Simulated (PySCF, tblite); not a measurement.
**C₆H₇F₂Ge+: geometry, infrared bands and NMR shifts**

Aim: predict the infrared bands and NMR shifts of C₆H₇F₂Ge+ (`FC(F)[C]1=CC=C[CH2][GeH+]1`).

The runs use tblite 0.8.0 and PySCF 2.14.0, with density-fitted response routines of our own; the level of theory stands in each step. All values are computed, except where a source is named. Atoms count from 0, in the outputs and in this text.

## 1. The molecule as given

16 atoms, charge 1, multiplicity 1; geometry from: force field or distance geometry start.

Bonds of the start (Å): F0–C1 1.39, C1–F2 1.40, C1–C3 1.47, C3–C4 1.30, C4–C5 1.44, C5–C6 1.28, C6–C7 1.45, C7–Ge8 1.96, Ge8–C3 2.09, C1–H9 1.11, C4–H10 1.09, C5–H11 1.13, C6–H12 1.16, C7–H13 1.15, C7–H14 1.16, Ge8–H15 1.66.

## 2. Relaxing the molecule with GFN2-xTB

What the job is given:

```
{"job": {"kind": "relax", "xc": "GFN2-xTB", "basis": "xTB"}, "charge": 1, "multiplicity": 1}
F      2.795000     1.401300    -0.714000
C      2.497900     0.255000     0.013700
F      2.996700     0.351400     1.313500
C      1.047900    -0.003300    -0.015500
C      0.569400    -1.113700    -0.486200
C     -0.854800    -1.326000    -0.506300
C     -1.830300    -0.606300    -0.108900
C     -2.057700     0.684600     0.519300
Ge    -0.260900     1.428500     0.753900
H      2.974500    -0.591400    -0.516800
H      1.269000    -1.849200    -0.885300
H     -1.134700    -2.330300    -0.954500
H     -2.843600    -1.145900    -0.283600
H     -2.653500     1.374100    -0.174200
H     -2.790100     0.480600     1.390400
H      0.267700     2.999700     0.642900
```

The run is started by

```sh
> OMP_NUM_THREADS=1 python probes_run.py task.json out
```

This one command runs all jobs of the session in turn.

Standard output:

```text
step      E/eV     max force
  0    -741.54869    5.470
  1    -742.06485    3.098
  2    -742.27322    0.989
  3    -742.37545    0.900
  4    -742.46672    1.080
  5    -742.55309    0.774
  6    -742.60975    0.662
  7    -742.66063    0.573
  8    -742.68371    0.481
  9    -742.70524    0.388
 10    -742.72225    0.349
 11    -742.73981    0.509
 12    -742.75366    0.287
 13    -742.76644    0.273
 14    -742.78123    0.352
 15    -742.79965    0.515
 16    -742.81780    0.471
 17    -742.83015    0.232
 18    -742.83701    0.183
 19    -742.84170    0.252
 20    -742.84583    0.192
 21    -742.84877    0.137
 22    -742.85142    0.151
 23    -742.85462    0.227
 24    -742.85840    0.264
 25    -742.86170    0.169
 26    -742.86402    0.106
 27    -742.86580    0.126
 28    -742.86752    0.148
 29    -742.86903    0.116
 30    -742.86999    0.059
 31    -742.87057    0.060
 32    -742.87108    0.066
 33    -742.87154    0.056
 34    -742.87181    0.035
 35    -742.87196    0.027
 36    -742.87210    0.039
 37    -742.87230    0.045
 38    -742.87250    0.043
 39    -742.87264    0.027
 40    -742.87273    0.025
 41    -742.87282    0.030
 42    -742.87296    0.040
 43    -742.87311    0.037
 44    -742.87325    0.027
 45    -742.87337    0.032
 46    -742.87350    0.032
 47    -742.87368    0.041
 48    -742.87387    0.037
 49    -742.87405    0.046
 50    -742.87425    0.047
 51    -742.87446    0.042
 52    -742.87467    0.042
 53    -742.87483    0.031
 54    -742.87495    0.030
 55    -742.87508    0.030
 56    -742.87521    0.039
 57    -742.87533    0.030
 58    -742.87542    0.024
 59    -742.87549    0.023
 60    -742.87558    0.025
 61    -742.87565    0.021
 62    -742.87570    0.017
 63    -742.87573    0.016
 64    -742.87577    0.018
 65    -742.87582    0.022
 66    -742.87586    0.017
 67    -742.87589    0.015
 68    -742.87591    0.014
 69    -742.87594    0.014
 70    -742.87596    0.013
 71    -742.87598    0.014
 72    -742.87601    0.019
 73    -742.87606    0.022
 74    -742.87612    0.029
 75    -742.87621    0.029
 76    -742.87629    0.020
 77    -742.87635    0.017
 78    -742.87640    0.020
 79    -742.87646    0.026
 80    -742.87654    0.024
 81    -742.87663    0.024
 82    -742.87669    0.019
 83    -742.87674    0.015
 84    -742.87676    0.013
 85    -742.87679    0.010
```

The steps of the relaxation: (not every step is listed)

```
step  energy from step 0 (eV)  largest force (eV/Å)
   0                   0.0000                5.4698
   1                  -0.5162                3.0983
   2                  -0.7245                0.9887
   3                  -0.8268                0.8998
   4                  -0.9180                1.0801
   5                  -1.0044                0.7736
   6                  -1.0611                0.6617
   7                  -1.1119                0.5735
   8                  -1.1350                0.4811
  15                  -1.2510                0.5149
  22                  -1.3027                0.1513
  29                  -1.3203                0.1162
  36                  -1.3234                0.0390
  43                  -1.3244                0.0374
  50                  -1.3256                0.0467
  57                  -1.3266                0.0297
  64                  -1.3271                0.0177
  71                  -1.3273                0.0145
  78                  -1.3277                0.0198
  80                  -1.3279                0.0242
  81                  -1.3279                0.0241
  82                  -1.3280                0.0193
  83                  -1.3281                0.0152
  84                  -1.3281                0.0130
  85                  -1.3281                0.0097
```

Distances of close pairs at the start and the end, largest changes first:

```
   bond  before (Å)  after (Å)  change (Å)
 C3–Ge8       2.087      1.919      -0.168
Ge8–H15       1.661      1.525      -0.137
 C6–H12       1.161      1.084      -0.078
  C5–C6       1.276      1.346      +0.070
 C7–H14       1.156      1.097      -0.059
 C5–H11       1.135      1.082      -0.053
  C3–C4       1.298      1.350      +0.052
 C7–H13       1.145      1.097      -0.048
```

The next job starts from the end point, and lists it.

## 3. Harmonic vibrations with GFN2-xTB

What the job is given:

```
{"job": {"kind": "ir", "xc": "GFN2-xTB", "basis": "xTB"}, "charge": 1, "multiplicity": 1}
F      2.550545     1.523484    -0.693305
C      2.458450     0.340479    -0.019057
F      2.698750     0.680490     1.278589
C      1.017787    -0.056599    -0.084972
C      0.465189    -1.208575    -0.520803
C     -0.946718    -1.493147    -0.544638
C     -1.960856    -0.697253    -0.158833
C     -1.922706     0.688997     0.398214
Ge    -0.070352     1.382168     0.569767
H      3.222842    -0.358380    -0.376001
H      1.115597    -1.995021    -0.888266
H     -1.204843    -2.472543    -0.924266
H     -2.967214    -1.088291    -0.251733
H     -2.524303     1.351928    -0.236243
H     -2.428159     0.700937     1.371818
H      0.488392     2.710270     1.068318
```

Standard output:

```text
mode    cm-1     km/mol
  1      36.4      2.80
  2      74.9      2.64
  3     102.6      1.29
  4     133.7     20.19
  5     197.3      6.02
  6     229.6     13.00
  7     325.2      1.68
  8     365.0      1.32
  9     394.5      1.87
 10     451.9     29.98
 11     485.8      3.27
 12     520.7     40.63
 13     534.5      8.10
 14     573.2     25.11
 15     611.8     68.27
 16     629.0      9.52
 17     756.9     22.49
 18     781.9     23.50
 19     906.6     22.38
 20     916.3     23.07
 21     932.4      0.10
 22     954.5    157.70
 23    1006.9      2.06
 24    1022.3     60.18
 25    1058.7      8.76
 26    1092.4      7.13
 27    1147.1      7.09
 28    1188.6     25.59
 29    1192.5      5.27
 30    1254.4      0.22
 31    1268.6     11.97
 32    1312.1     98.47
 33    1353.0      0.48
 34    1541.7    141.31
 35    1631.1     16.84
 36    1832.7     96.12
 37    2883.1      8.96
 38    2912.6     12.37
 39    2939.5      2.44
 40    3037.3      0.04
 41    3049.1      1.62
 42    3081.5      1.24
```

The strongest bands and the atoms that carry them (share of the mass-weighted mode):

```
cm⁻¹  km/mol                                  atoms
 452    30.0    H15 30 %, F0 17 %, F2 17 %, C4 11 %
 521    40.6              C3 30 %, C7 19 %, C1 14 %
 612    68.3  C7 24 %, H13 18 %, H14 18 %, H12 11 %
 954   157.7              C1 58 %, F0 17 %, F2 15 %
1022    60.2              C1 52 %, F2 19 %, F0 16 %
1312    98.5                     H14 46 %, H13 46 %
1542   141.3     C4 29 %, C3 26 %, C5 24 %, C6 18 %
1833    96.1                               H15 98 %
```

## 4. Shielding tensors: PBE0/pcSseg-1

Settings changed since step 3:

```diff
@@ -1,2 +1,2 @@
-{"job": {"kind": "ir", "xc": "GFN2-xTB", "basis": "xTB"}, "charge": 1, "multiplicity": 1}
+{"job": {"kind": "nmr", "xc": "PBE0", "basis": "pcSseg-1"}, "charge": 1, "multiplicity": 1}
 F      2.550545     1.523484    -0.693305
```

Level: GIAO PBE0/pcSseg-1 NMR shielding, non-relativistic, gas phase.

Standard output:

```text
coarse grid: 66400 points
cycle   1  E = -2508.0651353530  dE =  9.488e-01  |g| = 1.150e+00  |ddm| = 4.018e+00
cycle   2  E = -2507.8466277384  dE =  2.185e-01  |g| = 1.537e+00  |ddm| = 1.914e+00
cycle   3  E = -2508.2123358431  dE = -3.657e-01  |g| = 1.992e-01  |ddm| = 1.387e+00
cycle   4  E = -2508.2223328147  dE = -9.997e-03  |g| = 1.065e-01  |ddm| = 3.442e-01
cycle   5  E = -2508.2252606883  dE = -2.928e-03  |g| = 2.835e-02  |ddm| = 1.103e-01
cycle   6  E = -2508.2254189691  dE = -1.583e-04  |g| = 9.422e-03  |ddm| = 3.029e-02
cycle   7  E = -2508.2254418768  dE = -2.291e-05  |g| = 3.784e-03  |ddm| = 1.190e-02
cycle   8  E = -2508.2254448036  dE = -2.927e-06  |g| = 8.671e-04  |ddm| = 3.865e-03
final grid: 141104 points
cycle   9  E = -2508.2254824964  dE =  2.588e-07  |g| = 1.442e-03  |ddm| = 2.819e-03
cycle  10  E = -2508.2254813438  dE =  1.153e-06  |g| = 2.568e-03  |ddm| = 3.557e-03
cycle  11  E = -2508.2254830123  dE = -1.668e-06  |g| = 1.675e-04  |ddm| = 2.294e-03
cycle  12  E = -2508.2254830192  dE = -6.869e-09  |g| = 3.130e-05  |ddm| = 1.881e-04
cycle  13  E = -2508.2254830194  dE = -2.333e-10  |g| = 1.372e-05  |ddm| = 3.856e-05
converged SCF energy = -2508.2254830194

GIAO shielding tensors (ppm)
atom      isotropic    diamagn.    paramagn.     s11        s22        s33       span
  0 F      254.016     474.052    -220.036    180.840    254.968    326.238    145.398
  1 C       67.514     237.253    -169.739     53.378     68.281     80.884     27.506
  2 F      254.956     473.823    -218.867    182.000    256.670    326.198    144.198
  3 C       12.749     268.320    -255.571    -85.533     -2.833    126.613    212.146
  4 C       29.370     250.492    -221.122    -83.584     11.140    160.553    244.137
  5 C       55.512     254.046    -198.534    -51.419     43.121    174.833    226.253
  6 C       22.585     257.016    -234.432    -85.241     -7.802    160.797    246.038
  7 C      138.581     258.501    -119.920     95.678    150.856    169.210     73.532
  8 Ge     622.703    2756.440   -2133.737    -89.983    554.677   1403.416   1493.399
  9 H       24.645      27.017      -2.371     22.545     22.586     28.805      6.260
 10 H       23.006      30.568      -7.562     20.604     21.355     27.059      6.455
 11 H       24.064      28.411      -4.346     21.110     24.674     26.410      5.300
 12 H       23.684      28.118      -4.434     20.304     23.131     27.616      7.312
 13 H       27.717      27.915      -0.198     22.679     25.674     34.798     12.119
 14 H       27.723      27.920      -0.197     22.679     25.701     34.788     12.109
 15 H       21.400      25.660      -4.261     17.159     18.756     28.285     11.126
```

Run time: 54 s. Hardware: 1 thread of Arm Neoverse V1, shared host; peak memory 0.96 GiB.

The references, computed at this level on geometries of the same kind, shield at (ppm): ¹H TMS 31.72, ¹³C TMS 186.9, ¹⁹F CFCl3 170.9, ⁷³Ge GeMe4 1331. Their shielding less the atom's gives the shift. The references are single molecules in the gas phase, so shifts against H2O, NH3, PH3, H3PO4 or CFCl3 are not on the usual liquid scales and can be off by tens of ppm. Atoms listed in one row are averaged.

```
   atoms                                                  environment  σ (ppm)  δ (ppm)
      C3                              fully substituted alkene carbon     12.7    174.2
      C6                                                    alkene CH     22.6    164.3
      C4                                                    alkene CH     29.4    157.6
      C5                                                    alkene CH     55.5    131.4
      C1                                 allylic sp3 CH bonded to 2 F     67.5    119.4
      C7                                 allylic sp3 CH2 bonded to Ge    138.6     48.3
     H15  hydrogen on a germanium bonded to 2 C, in a 6-membered ring    21.40    10.32
     H10                                     hydrogen on an alkene CH    23.01     8.71
     H12                                     hydrogen on an alkene CH    23.68     8.03
     H11                                     hydrogen on an alkene CH    24.06     7.65
      H9                  hydrogen on an allylic sp3 CH bonded to 2 F    24.65     7.07
H13, H14                  hydrogen on an allylic sp3 CH2 bonded to Ge    27.72     4.00
  F0, F2                                      fluorine of a CF2 group    254.5    -83.5
     Ge8             germanium bonded to 2 C, H, in a 6-membered ring      623      708
```

The run also stored atomic charges by several schemes (e):

```
 atoms  Mulliken    IAO  Hirshfeld  ESP fit
F0, F2     -0.29  -0.29      -0.09    -0.17
    C1      0.62   0.43       0.15     0.22
    C3     -0.65  -0.28      -0.10    -0.42
    C4      0.11  -0.04       0.04     0.33
    C5     -0.14  -0.16      -0.03    -0.54
    C6     -0.07  -0.07       0.02     0.28
    C7     -0.50  -0.51      -0.11    -0.56
   Ge8      0.96   0.95       0.63     0.91
```

Mayer bond orders: F0–C1 0.92, C1–F2 0.92, C1–C3 1.00, C3–C4 1.55, C4–C5 1.23, C5–C6 1.78, C6–C7 1.03, C7–Ge8 0.99, Ge8–C3 1.00.

Ring of atoms C3, C4, C5, C6, C7, Ge8: NICS(0) 2.1, NICS(1) -1.9, NICS(1)zz -1.1 ppm (means of both faces).

The fields below are evaluated on a grid from the run's orbitals.

Frontier orbitals at PBE0/pcSseg-1, with the share of their density that lies nearest to each atom:

```
orbital  energy (eV)                              lies on
   HOMO       -12.03  C3, C5, C6 about 24 % each; Ge8 8 %
   LUMO        -8.11           Ge8 49 %; C4 13 %; H15 9 %
```

ELF in a plane through or near 12 of the atoms.

Ten even steps from '0' (0.00) to '9' (1.00):
```
0000000000000000000000000000
0000000000000000000000000000
0000000000022000000000000000
0000000006999820000000000000
0000000029999941000000000000
0000000008999853100000000000
0000000001772324645420000000
0000000000125263822741000000
0000000110152215722420000000
0000003325668721489744510000
0000157338773510346499993000
0002999985569566596699992000
0002999970043868624125740000
0000289700599854899500000000
0000000001999911999920000000
0000000000899800899920000000
0000000000023000144100000000
0000000000000000000000000000
0000000000000000000000000000
0000000000000000000000000000
```
The map spans 11.4 Å across and 10.8 Å up, centred on the molecule. Atoms in the plane (x, y in Å): C1 (-2.5, -0.1), C3 (-1.0, -0.3), C4 (-0.2, -1.4), C5 (1.2, -1.4), C6 (2.1, -0.4), C7 (1.8, 1.1), Ge8 (-0.2, 1.5), H9 (-3.1, -1.0), H10 (-0.7, -2.3), H11 (1.7, -2.4), H12 (3.1, -0.6), H15 (-1.0, 2.8).

log10 of the density (e/Å³) in the same plane.

Ten even steps from '0' (-4.0) to '9' (2.2):
```
0000000000000000000000000000
0000000000001000000000000000
0000000001222211100000000000
0000000123444332211100000000
0000000124565543332222100000
0000001234566554444332210000
0000123334566765555544210000
0001244444458986666654321000
0002345555556766677654321000
0012356666666655566655432000
0012456786697655569766542100
0013456665667666676666542100
0012455554566976976544432000
0001233333466666666533210000
0000112223456544565432100000
0000000012344433454422000000
0000000001223222233210000000
0000000000000000011000000000
0000000000000000000000000000
0000000000000000000000000000
```
The map spans 11.4 Å across and 10.8 Å up, centred on the molecule. Atoms in the plane (x, y in Å): C1 (-2.5, -0.1), C3 (-1.0, -0.3), C4 (-0.2, -1.4), C5 (1.2, -1.4), C6 (2.1, -0.4), C7 (1.8, 1.1), Ge8 (-0.2, 1.5), H9 (-3.1, -1.0), H10 (-0.7, -2.3), H11 (1.7, -2.4), H12 (3.1, -0.6), H15 (-1.0, 2.8).

On the surface of density 0.002 e/bohr³ the electrostatic potential runs from 2.34 V near F2 to 7.18 V near Ge8.

## 5. Summary of results

| quantity | value |
| --- | --- |
| strongest single infrared mode (GFN2-xTB) | 954 cm⁻¹, 158 km/mol |
| zero-point energy (GFN2-xTB) | 66.8 kcal/mol |
| ¹³C shifts against TMS (PBE0/pcSseg-1) | 174.2, 164.3, 157.6, 131.4, 119.4, 48.3 ppm |
| ¹H shifts against TMS (PBE0/pcSseg-1, means over atoms taken as alike) | 10.32, 8.71, 8.03, 7.65, 7.07, 4.00 ppm |
| ¹⁹F shifts against CFCl3 (PBE0/pcSseg-1, means over atoms taken as alike) | -83.5 ppm |
| ⁷³Ge shifts against GeMe4 (PBE0/pcSseg-1) | 708 ppm |

In words: Relaxing lowered the energy by 1.328 eV in 85 steps; the close pair that moved most is C3–Ge8, from 2.087 to 1.919 Å. No mode is imaginary among the 42: a minimum at this level. The strongest single mode, at 954 cm⁻¹, moves mainly C1. Unscaled tight-binding wavenumbers are off by several per cent, some by more. Its intensities can rank the bands wrongly. At PBE0/pcSseg-1: The largest span, 1493 ppm, is at Ge8, where the paramagnetic term is -2134 ppm. At PBE0/pcSseg-1, counted by nearest atom on the grid, the HOMO lies on C3, C5, C6 about 24 % each; Ge8 8 %, the LUMO on Ge8 49 %; C4 13 %. Spin-orbit coupling is left out, which matters for shieldings and couplings at and beside the heavy atoms.
